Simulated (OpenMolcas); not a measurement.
# TlI (thallium iodide): levels of theory compared

Wanted: a comparison of 3 runs (CCSD(T)/def2-SVP, CCSD(T)/def2-SVPD, CCSD(T)/def2-TZVP) of TlI (thallium iodide). 

The calculation is run with OpenMolcas 26.06.

**1. The structure to begin with**

TlI: 2 atoms, total charge 0, spin state singlet. SMILES: `[I][Tl]`. The coordinates come from a PBE0-D4/def2-TZVP relaxation.

Bond lengths: I1–Tl2 2.841 Å.

**2. A single-point energy at CCSD(T)/def2-SVP (core potential) (run 1)**

Contents of job.inp:

```
&GATEWAY
 BASLIB=$CurrDir
 COORD
 2
 bohr
 I      0.00000000     0.00000000    -0.01587370
 Tl     0.00000000     0.00000000     5.35257366
 BASIS=def2-SVP
 GROUP=NoSym

&SEWARD

&SCF
 PRORBITALS=1 1

&RASSCF
 FILEORB=$Project.ScfOrb
 SPIN=1
 NACTEL=0 0 0
 INACTIVE=23
 RAS2=0
 OUTORBITALS=Canonical
 ORBLISTING=Nothing

&MOTRA
 JOBIPH
 FROZEN=8

&CCSDT
 CCT
 TRIPLES=2
 ITERATIONS=50
 EXTRAPOLATION=5 4
```

The basis set def2-SVP is read from a file made from the Basis Set Exchange's data (not shown).

Command:

```bash
$ export MOLCAS_MEM=1860
$ pymolcas job.inp > job.log
```

Standard output:

```text
--- Start Module: gateway ---
[...]
--- Stop Module: gateway /rc=_RC_ALL_IS_WELL_ ---
[...]
      Basis functions           52
[...]
       Convergence after  10 Iterations
[...]
::    Total SCF energy                               -468.2543646513
[...]
      Total spin, S                                     0.0000000000
[...]
      Number of active orbitals                  0
[...]
      Spin quantum number                      0.0
[...]
      Active orbitals                            0
[...]
      Number of CSFs                             1
[...]
      Number of root(s) required                 1
[...]
      Convergence after  4 iterations
[...]
      Natural orbitals and occupation numbers for root  1
      ************************************************************************************************************************
      *                                                    Final results                                                     *
      ************************************************************************************************************************
[...]
::    RASSCF root number  1 Total energy:   -468.25436465
[...]
      Total electronic charge=   46.000000
      Total            charge=   -0.000000
[...]
      Dipole Moment (debye):
      Origin of the operator (angstrom)=    0.0000    0.0000    1.7462
                   X=  6.4750E-15               Y= -4.5585E-15               Z=  4.9758E+00           Total=  4.9758E+00
      Quadrupole Moment (debye*angstrom):
[...]
--- Start Module: motra ---
[...]
      *** WARNING: Default frozen orbitals is overwritten by user input.
      *** Default values:   0
[...]
--- Stop Module: motra /rc=_RC_ALL_IS_WELL_ ---
--- Start Module: ccsdt ---
[...]
      Convergence after                    14  Iterations
      Total energy (diff) :    -468.45272371      -0.00000004
[...]
 METHOD                       : CCSD+T(CCSD)+<T3(1)WT1> = CCSD(T)
[...]
       CCSD     =      -468.4527237129076
[...]
--- Stop Module: ccsdt /rc=_RC_ALL_IS_WELL_ ---
[...]
```

Run time: 11 s. Hardware: 1 thread of Arm Neoverse V1, shared host; peak memory 0.38 GiB.

**3. A single-point energy at CCSD(T)/def2-SVPD (core potential) (run 2)**

Contents of job.input:

```
&gateway
 baslib = $CurrDir
 coord
 2
 bohr
 I      0.00000000     0.00000000    -0.01587370
 Tl     0.00000000     0.00000000     5.35257366
 basis = def2-SVPD
 group = NoSym

&seward

&scf
 prorbitals = 1 1

&rasscf
 fileorb = $Project.ScfOrb
 spin = 1
 nactel = 0 0 0
 inactive = 23
 ras2 = 0
 outorbitals = Canonical
 orblisting = Nothing

&motra
 jobiph
 frozen = 8

&ccsdt
 cct
 triples = 2
 iterations = 50
 extrapolation = 5 4
```

The basis set def2-SVPD is read from a file made from the Basis Set Exchange's data (not shown).

Command:

```bash
$ export MOLCAS_MEM=1860
$ pymolcas job.input > job.log
```

Standard output:

```text
--- Start Module: gateway ---
[...]
--- Stop Module: gateway /rc=_RC_ALL_IS_WELL_ ---
[...]
      Basis functions           67
[...]
       Convergence after  11 Iterations
[...]
::    Total SCF energy                               -468.2567387590
[...]
      Total spin, S                                     0.0000000000
[...]
      Number of active orbitals                  0
[...]
      Spin quantum number                      0.0
[...]
      Active orbitals                            0
[...]
      Number of CSFs                             1
[...]
      Number of root(s) required                 1
[...]
      Convergence after  4 iterations
[...]
      Natural orbitals and occupation numbers for root  1
      ************************************************************************************************************************
      *                                                    Final results                                                     *
      ************************************************************************************************************************
[...]
::    RASSCF root number  1 Total energy:   -468.25673876
[...]
      Total electronic charge=   46.000000
      Total            charge=   -0.000000
[...]
      Dipole Moment (debye):
      Origin of the operator (angstrom)=    0.0000    0.0000    1.7462
                   X= -4.1190E-14               Y= -1.6749E-14               Z=  4.9925E+00           Total=  4.9925E+00
      Quadrupole Moment (debye*angstrom):
[...]
--- Start Module: motra ---
[...]
      *** WARNING: Default frozen orbitals is overwritten by user input.
      *** Default values:   0
[...]
--- Stop Module: motra /rc=_RC_ALL_IS_WELL_ ---
--- Start Module: ccsdt ---
[...]
      Convergence after                    13  Iterations
      Total energy (diff) :    -468.46568656      -0.00000005
[...]
 METHOD                       : CCSD+T(CCSD)+<T3(1)WT1> = CCSD(T)
[...]
       CCSD     =      -468.4656865612408
[...]
--- Stop Module: ccsdt /rc=_RC_ALL_IS_WELL_ ---
[...]
```

Run time: 30 s. Hardware: 1 thread of Arm Neoverse V1, shared host; peak memory 0.41 GiB.

**4. The energy at CCSD(T)/def2-TZVP (Cholesky decomposition, core potential) (run 3)**

Contents of job.input:

```
&GATEWAY
 BASLIB = $CurrDir
 COORD
 2
 bohr
 I      0.00000000     0.00000000    -0.01587370
 Tl     0.00000000     0.00000000     5.35257366
 BASIS = def2-TZVP
 GROUP = NoSym

&SEWARD
 HIGH

&SCF
 PRORBITALS = 1 1

&CHCC
 FROZEN = 8

&CHT3
 FROZEN = 8
```

The basis set def2-TZVP is read from a file made from the Basis Set Exchange's data (not shown).

Command:

```bash
$ export MOLCAS_MEM=1860
$ pymolcas job.input > job.log
```

Standard output:

```text
--- Start Module: gateway ---
[...]
--- Stop Module: gateway /rc=_RC_ALL_IS_WELL_ ---
[...]
      Basis functions          100
[...]
       Convergence after  11 Iterations
[...]
::    Total SCF energy                               -468.2660237908
[...]
      Total spin, S                                     0.0000000000
[...]
      Total electronic charge=   46.000000
      Total            charge=   -0.000000
[...]
      Dipole Moment (debye):
      Origin of the operator (angstrom)=    0.0000    0.0000    1.7462
                   X=  6.8168E-14               Y=  7.3985E-15               Z=  4.9563E+00           Total=  4.9563E+00
      Quadrupole Moment (debye*angstrom):
[...]
--- Start Module: chcc ---
[...]
--- Stop Module: chcc /rc=_RC_ALL_IS_WELL_ ---
[...]
--- Start Module: cht3 ---
[...]
--- Stop Module: cht3 /rc=_RC_ALL_IS_WELL_ ---
[...]
```

Run time: 5.8 min. Hardware: 1 thread of Arm Neoverse V1, shared host; peak memory 0.19 GiB.

**5. The series**

```
run                                                       level  integral approximation  module  energy (Eh)  dipole moment (D) of the reference  HOMO energy (eV)  LUMO energy (eV)  wall time
  1                           CCSD(T)/def2-SVP (core potential)                    none       –  -468.458433                                4.98             -8.76              0.41       11 s
  2                          CCSD(T)/def2-SVPD (core potential)                    none       –  -468.472549                                4.99             -8.84              0.36       30 s
  3  CCSD(T)/def2-TZVP (Cholesky decomposition, core potential)                 CD high    chcc  -469.082722                                4.96             -8.81              0.29    5.8 min
```

**6. What came out**

| quantity | value |
| --- | --- |
| run 3: total energy | -469.08272 Eh |
| run 3: dipole moment (mean-field density) | 4.96 D |
| run 3: HOMO energy (Hartree–Fock orbitals) | -8.81 eV |
| run 3: LUMO energy (Hartree–Fock orbitals) | 0.29 eV |
| run 3: HOMO–LUMO gap (Hartree–Fock orbitals) | 9.10 eV |
| run 3: correlation energy (8 core orbitals frozen) | -816.7 mEh |
| run 3: (T) correction | -17.95 mEh |

What this shows: Over the runs the total energy spans 16.988 eV. All runs together took 6.5 min, the longest 5.8 min.
